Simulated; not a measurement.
# CH4AlBrOS, SMILES C[O][Al]([SH])[Br]: a comparison of dispersion corrections

With the program through its Python package.

Run as a notebook:

```python
import dft as az
from ase import Atoms

SETTINGS = {
    "basis_set": "def2-SVP",
}
```

```python
atoms = Atoms(["C", "O", "Al", "S", "Br", "H", "H", "H", "H"], positions=[
    [0.3666, -1.511, -0.0806],
    [1.0957, -0.4736, 0.5146],
    [0.38, 1.2008, 0.0797],
    [-1.1168, 2.1353, 1.3966],
    [1.1541, 2.3189, -1.8769],
    [-0.7299, -1.4261, 0.2812],
    [0.3698, -1.3753, -1.1978],
    [0.7808, -2.4395, 0.1645],
    [-2.2118, 1.5242, 0.7017],
])
geometry = az.Crystal.molecule_from_ase(atoms)

job = (
    geometry.calculation()
    .basis(gaussian=SETTINGS["basis_set"])
)
for name in ["r2scan", "blyp"]:
    for correction in ("d3bj", "d4"):
        rep = job.functional(name, dispersion=correction).run(threads=1).report
        print(f"{name:8s} {correction:5s} total {rep['free_energy_ev']:.5f} eV, of which dispersion {1000 * rep['dispersion']['energy']['ev']:.2f} meV")
```

    DeckWarning: the engine holds no damping parameters fitted to this dispersion correction and functional, so the run takes those fitted to r2scan beside the three-body term, which d3bj leaves out (hamiltonian.dispersion, under Limitations)
    r2scan   d3bj  total -90611.54120 eV, of which dispersion -64.31 meV
    r2scan   d4    total -90611.53199 eV, of which dispersion -55.11 meV
    blyp     d3bj  total -90614.74106 eV, of which dispersion -465.90 meV
    blyp     d4    total -90614.72590 eV, of which dispersion -450.75 meV

What to keep in mind:
- Total energies depend on the basis set; only differences at equal settings carry meaning.
- Warnings are shown shortened and without file and line.
- The geometry is a force-field or estimated start, not a minimum of this method, and the basis set is short of its limit. D4 holds the three-body term, and d3bj doesn't.
- A dispersion term here runs with damping parameters fitted for another variant or functional.
- Hardware and time: 22 s on 1 thread of Arm Neoverse V2, on a shared host, peak memory 0.26 GiB.
